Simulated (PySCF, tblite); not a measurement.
# C10H9NSe: excited states

Aim: compute the excited states of C10H9NSe (`[C-]#[N+]/C=C1/C=CC=C([Se]C)C=C1`).

Computed with tblite 0.8.0 and PySCF 2.14.0 and routines of our own; the level stands in each step. Atoms count from 0.

## (1) The starting structure

21 atoms, charge 0, multiplicity 1; geometry from: force field or distance geometry start.

## (2) Optimising the geometry with GFN2-xTB

What the job is given:

```
{"job": {"kind": "relax", "xc": "GFN2-xTB", "basis": "xTB"}, "charge": 0, "multiplicity": 1}
C     -4.037700    -2.765000    -0.403100
N     -3.690100    -1.664400    -0.269600
C     -3.266600    -0.361700    -0.095800
C     -1.998600    -0.083600    -0.334500
C     -1.564900     1.295800    -0.148500
C     -0.352000     1.769300     0.133400
C      0.868800     0.961400     0.354600
C      1.088600    -0.323100     0.071100
Se     2.790700    -1.089100     0.489400
C      4.049500     0.352000     0.644400
C      0.172800    -1.314000    -0.560800
C     -1.137800    -1.217800    -0.725900
H     -3.923500     0.446500     0.203400
H     -2.360200     2.032800    -0.294100
H     -0.226800     2.847700     0.222800
H      1.670700     1.490800     0.827300
H      4.218800     0.694900     1.678100
H      3.668600     1.232000     0.074200
H      5.031600    -0.012800     0.268500
H      0.648100    -2.236000    -0.924000
H     -1.659000    -2.038900    -1.211400
```

Command:

```console
> OMP_NUM_THREADS=1 python excited_run.py task.json out
```

This one command runs all jobs of the session in turn.

Log:

```text
step      E/eV     max force
  0    -868.74360    2.081
  1    -868.88956    2.848
  2    -868.95971    2.395
  3    -869.02430    0.738
  4    -869.06114    0.421
  5    -869.10069    0.417
  6    -869.11060    0.287
  7    -869.12222    0.342
  8    -869.13244    0.348
  9    -869.14023    0.224
 10    -869.14567    0.195
 11    -869.15042    0.165
 12    -869.15519    0.184
 13    -869.15965    0.201
 14    -869.16372    0.174
 15    -869.16741    0.129
 16    -869.17051    0.102
 17    -869.17291    0.111
 18    -869.17475    0.099
 19    -869.17633    0.102
 20    -869.17791    0.104
 21    -869.17959    0.122
 22    -869.18157    0.127
 23    -869.18408    0.146
 24    -869.18717    0.154
 25    -869.19069    0.128
 26    -869.19439    0.146
 27    -869.19813    0.151
 28    -869.20204    0.130
 29    -869.20605    0.139
 30    -869.20974    0.137
 31    -869.21298    0.301
 32    -869.21556    0.131
 33    -869.21777    0.088
 34    -869.21926    0.069
 35    -869.22014    0.068
 36    -869.22140    0.070
 37    -869.22255    0.082
 38    -869.22386    0.105
 39    -869.22521    0.103
 40    -869.22674    0.098
 41    -869.22837    0.122
 42    -869.22985    0.122
 43    -869.23110    0.080
 44    -869.23234    0.079
 45    -869.23375    0.112
 46    -869.23532    0.149
 47    -869.23670    0.159
 48    -869.23770    0.086
 49    -869.23853    0.087
 50    -869.23942    0.094
 51    -869.24038    0.113
 52    -869.24148    0.088
 53    -869.24230    0.081
 54    -869.24290    0.078
 55    -869.24352    0.080
 56    -869.24421    0.081
 57    -869.24489    0.067
 58    -869.24546    0.053
 59    -869.24594    0.049
 60    -869.24643    0.054
 61    -869.24693    0.046
 62    -869.24733    0.044
 63    -869.24763    0.043
 64    -869.24794    0.065
 65    -869.24836    0.082
 66    -869.24891    0.067
 67    -869.24937    0.049
 68    -869.24966    0.044
 69    -869.24992    0.037
 70    -869.25018    0.039
 71    -869.25036    0.022
 72    -869.25045    0.015
 73    -869.25050    0.019
 74    -869.25056    0.022
 75    -869.25062    0.017
 76    -869.25068    0.015
 77    -869.25073    0.017
 78    -869.25079    0.027
 79    -869.25086    0.029
 80    -869.25093    0.022
 81    -869.25099    0.022
 82    -869.25105    0.018
 83    -869.25109    0.013
 84    -869.25112    0.011
 85    -869.25114    0.012
 86    -869.25116    0.010
```

Relaxation path: (not every step is listed)

| step | energy from step 0 (eV) | largest force (eV/Å) |
| --- | --- | --- |
| 0 | 0.0000 | 2.0808 |
| 1 | -0.1460 | 2.8477 |
| 2 | -0.2161 | 2.3952 |
| 3 | -0.2807 | 0.7377 |
| 4 | -0.3175 | 0.4207 |
| 5 | -0.3571 | 0.4166 |
| 6 | -0.3670 | 0.2871 |
| 7 | -0.3786 | 0.3417 |
| 8 | -0.3888 | 0.3484 |
| 15 | -0.4238 | 0.1286 |
| 22 | -0.4380 | 0.1270 |
| 29 | -0.4624 | 0.1385 |
| 36 | -0.4778 | 0.0696 |
| 43 | -0.4875 | 0.0803 |
| 50 | -0.4958 | 0.0939 |
| 57 | -0.5013 | 0.0665 |
| 64 | -0.5043 | 0.0651 |
| 71 | -0.5068 | 0.0222 |
| 78 | -0.5072 | 0.0267 |
| 81 | -0.5074 | 0.0224 |
| 82 | -0.5074 | 0.0184 |
| 83 | -0.5075 | 0.0132 |
| 84 | -0.5075 | 0.0106 |
| 85 | -0.5075 | 0.0119 |
| 86 | -0.5076 | 0.0105 |

Distances of close pairs at the start and the end, largest changes first:

| bond | before (Å) | after (Å) | change (Å) |
| --- | --- | --- | --- |
| C5–C6 | 1.481 | 1.427 | -0.053 |
| C7–C10 | 1.490 | 1.440 | -0.050 |
| C2–C3 | 1.320 | 1.363 | +0.043 |
| N1–C2 | 1.381 | 1.344 | -0.037 |
| C3–C11 | 1.477 | 1.448 | -0.029 |
| Se8–C9 | 1.920 | 1.948 | +0.029 |
| C9–H17 | 1.116 | 1.088 | -0.028 |
| C9–H18 | 1.113 | 1.087 | -0.026 |

The final coordinates are the input of the step that follows.

## (3) Vibrational analysis with GFN2-xTB

What the job is given:

```
{"job": {"kind": "ir", "xc": "GFN2-xTB", "basis": "xTB"}, "charge": 0, "multiplicity": 1}
C     -4.410051    -2.615950    -0.614010
N     -3.898579    -1.578979    -0.425962
C     -3.334983    -0.378970    -0.203875
C     -1.990872    -0.152109    -0.217969
C     -1.538929     1.195202     0.033545
C     -0.289590     1.678260     0.194523
C      0.966137     1.000308     0.182641
C      1.201143    -0.303387    -0.096766
Se     2.968852    -1.039021    -0.048408
C      4.054457     0.432401     0.624194
C      0.245661    -1.310720    -0.478380
C     -1.094450    -1.247621    -0.522924
H     -4.039103     0.416178     0.003813
H     -2.345424     1.915945     0.107703
H     -0.209748     2.742161     0.383345
H      1.813480     1.630207     0.417555
H      3.666449     0.766081     1.583955
H      4.073205     1.245202    -0.098438
H      5.057732     0.033736     0.752092
H      0.703024    -2.259341    -0.748674
H     -1.607334    -2.152640    -0.828432
```

Log:

```text
mode    cm-1     km/mol
  1      21.9      0.21
  2      58.3      1.93
  3     101.6      1.49
  4     104.6      1.61
  5     161.1      2.07
  6     166.9      1.55
  7     210.7      0.09
  8     220.5      1.53
  9     247.7      0.12
 10     259.3      0.09
 11     314.9      0.16
 12     323.4      3.18
 13     381.5      2.04
 14     427.5      0.97
 15     491.3      8.37
 16     516.3      4.25
 17     527.6      3.59
 18     573.1     22.25
 19     582.8      6.63
 20     748.0      3.05
 21     754.3      6.12
 22     770.7     32.63
 23     815.6      0.26
 24     834.4     15.02
 25     856.4      1.52
 26     864.6     18.13
 27     867.8     14.80
 28     870.5      8.41
 29     922.6      0.11
 30     942.6      0.09
 31     980.7     22.66
 32    1066.2     30.03
 33    1124.4      0.95
 34    1213.5      2.94
 35    1267.0      1.48
 36    1278.7      2.86
 37    1282.4      3.25
 38    1321.3      5.16
 39    1348.7      7.55
 40    1398.0      4.43
 41    1417.5     10.56
 42    1433.3      8.36
 43    1437.7      5.79
 44    1543.6    480.41
 45    1553.5     88.44
 46    1603.4      0.62
 47    1639.8     22.63
 48    2163.2     11.75
 49    2997.6     12.99
 50    2999.4      7.03
 51    3010.8     10.75
 52    3028.1      6.05
 53    3036.5      4.39
 54    3049.5      2.73
 55    3050.4      9.65
 56    3052.6     70.50
 57    3069.9     22.32
```

Which atoms move in the most intense modes:

| cm⁻¹ | km/mol | atoms |
| --- | --- | --- |
| 771 | 32.6 | H15 30 %, H14 15 %, C3 14 % |
| 981 | 22.7 | C7 33 %, C10 14 % |
| 1066 | 30.0 | C6 17 %, H15 12 %, C3 12 %, C2 11 % |
| 1544 | 480.4 | C6 28 %, C7 24 %, C3 18 %, C2 14 % |
| 1554 | 88.4 | C2 32 %, C3 27 %, C6 12 %, C7 11 % |
| 1640 | 22.6 | C11 29 %, C10 23 %, C4 17 %, C5 13 % |
| 3053 | 70.5 | H14 33 %, H12 29 %, H13 24 % |
| 3070 | 22.3 | H15 83 % |

## (4) Excited states: TDA PBE0/def2-SVP

The job, as its differences from that of step 3:

```diff
@@ -1,2 +1,2 @@
-{"job": {"kind": "ir", "xc": "GFN2-xTB", "basis": "xTB"}, "charge": 0, "multiplicity": 1}
+{"job": {"kind": "states", "xc": "PBE0", "basis": "def2-SVP", "tda": true, "soc": true, "nstates": 6, "ntriplets": 6, "nquad": 4}, "charge": 0, "multiplicity": 1}
 C     -4.410051    -2.615950    -0.614010
```

Method: TDA PBE0/def2-SVP excited states, vertical, gas phase, spin-orbit mean-field couplings.

Log:

```text
coarse grid: 86504 points
cycle   1  E = -2841.2230332198  dE =  1.049e+00  |g| = 3.503e-01  |ddm| = 5.693e+00
cycle   2  E = -2841.2138773029  dE =  9.156e-03  |g| = 4.036e-01  |ddm| = 9.249e-01
cycle   3  E = -2841.2503346948  dE = -3.646e-02  |g| = 1.488e-01  |ddm| = 5.863e-01
cycle   4  E = -2841.2560347852  dE = -5.700e-03  |g| = 4.635e-02  |ddm| = 2.153e-01
cycle   5  E = -2841.2564566592  dE = -4.219e-04  |g| = 2.377e-02  |ddm| = 7.151e-02
cycle   6  E = -2841.2566145910  dE = -1.579e-04  |g| = 5.550e-03  |ddm| = 3.475e-02
cycle   7  E = -2841.2566226747  dE = -8.084e-06  |g| = 1.446e-03  |ddm| = 7.755e-03
final grid: 184496 points
cycle   8  E = -2841.2566822044  dE =  6.453e-07  |g| = 2.171e-03  |ddm| = 5.000e-03
cycle   9  E = -2841.2566791091  dE =  3.095e-06  |g| = 3.959e-03  |ddm| = 6.882e-03
cycle  10  E = -2841.2566833261  dE = -4.217e-06  |g| = 5.856e-04  |ddm| = 4.910e-03
cycle  11  E = -2841.2566834158  dE = -8.970e-08  |g| = 1.081e-04  |ddm| = 7.525e-04
cycle  12  E = -2841.2566834187  dE = -2.846e-09  |g| = 2.195e-05  |ddm| = 1.209e-04
cycle  13  E = -2841.2566834188  dE = -1.160e-10  |g| = 5.034e-06  |ddm| = 2.533e-05
converged SCF energy = -2841.2566834188

Singlet excitations
state   eV       nm        f     d(h-e)  d(exc)  Lambda  PR(NTO)  |dmu|/D   mu/D   main configurations
  1   2.7264   454.8   0.03461   1.530   3.774   0.676   1.018    3.445    3.789   H->L 0.93
  2   3.8195   324.6   0.18386   2.760   4.631   0.690   1.311    6.811   12.369   H->L+1 0.57, H-1->L 0.19, H-1->L+1 0.18
  3   4.1398   299.5   0.59472   2.247   4.049   0.600   1.364    4.182    9.602   H-1->L 0.72, H->L+1 0.16
  4   4.7855   259.1   0.00026   2.244   4.280   0.372   1.007    6.160    5.603   H->L+2 0.89, H-1->L+2 0.10
  5   4.8665   254.8   0.36987   1.720   4.336   0.615   1.217                     H-1->L+1 0.74, H->L+1 0.13
  6   5.2433   236.5   0.00174   2.600   4.368   0.388   1.016                     H->L+3 0.92

Triplet excitations (Tamm-Dancoff)
state   eV     d(h-e)  d(exc)  Lambda  PR(NTO)   main configurations
  1   1.7450   0.657   3.473   0.682   1.038   H->L 0.96
  2   2.1449   0.186   3.532   0.754   1.056   H->L+1 0.90
  3   3.2337   1.563   3.664   0.562   1.066   H-1->L 0.94
  4   4.0218   3.269   4.888   0.597   1.080   H-1->L+1 0.86
  5   4.3686   0.332   2.804   0.764   1.320   H-3->L 0.83
  6   4.4315   1.417   3.660   0.394   1.013   H->L+2 0.72, H-1->L+2 0.26
S1 - T1 = 0.9814 eV

Spin-orbit couplings |<S|Hso|T>| (cm-1)
             T1       T2       T3       T4       T5       T6
S0        4.665    5.140   10.900   30.938   24.748  623.223
S1        0.935    2.766    6.521    2.732    2.803   95.481
S2        7.280    2.497    1.445    8.907    6.048   26.257
S3        3.178    0.516   10.754   10.405    9.192  128.040
S4      123.246   35.890   46.539   24.623   10.815    7.829
S5        5.993    3.883    3.037    4.553    1.365   30.665
S6       12.185    3.384    2.653    1.779    2.171   27.610
T1 sublevels (cm-1): 0.000 0.089 0.113   radiative rates (1/s): 13.1 0.924 4.65
```

Wall time 89 s (1 thread of Arm Neoverse V1, shared host); peak memory 0.92 GiB.

In short:

| quantity | value |
| --- | --- |
| S1 less T1 | 0.98 eV |

## (5) What came out

| quantity | value |
| --- | --- |
| strongest single infrared mode (GFN2-xTB) | 1544 cm⁻¹, 480 km/mol |
| zero-point energy (GFN2-xTB) | 96.2 kcal/mol |
| S1 less T1 (step 4, TDA PBE0/def2-SVP) | 0.98 eV |

**Reading.** All 57 modes are real, so the xTB geometry is a minimum. The strongest single mode, at 1544 cm⁻¹, is spread over several atoms, C6, C7, C3, C2 among them. Unscaled tight-binding wavenumbers are off by several per cent, some by more. Its intensities can rank the bands wrongly. Scalar relativity is left out for the heavy atoms. In step 4, the number of triplets below S1 is 2, and the largest singlet-triplet spin-orbit coupling is S0–T6, 623.22 cm⁻¹.
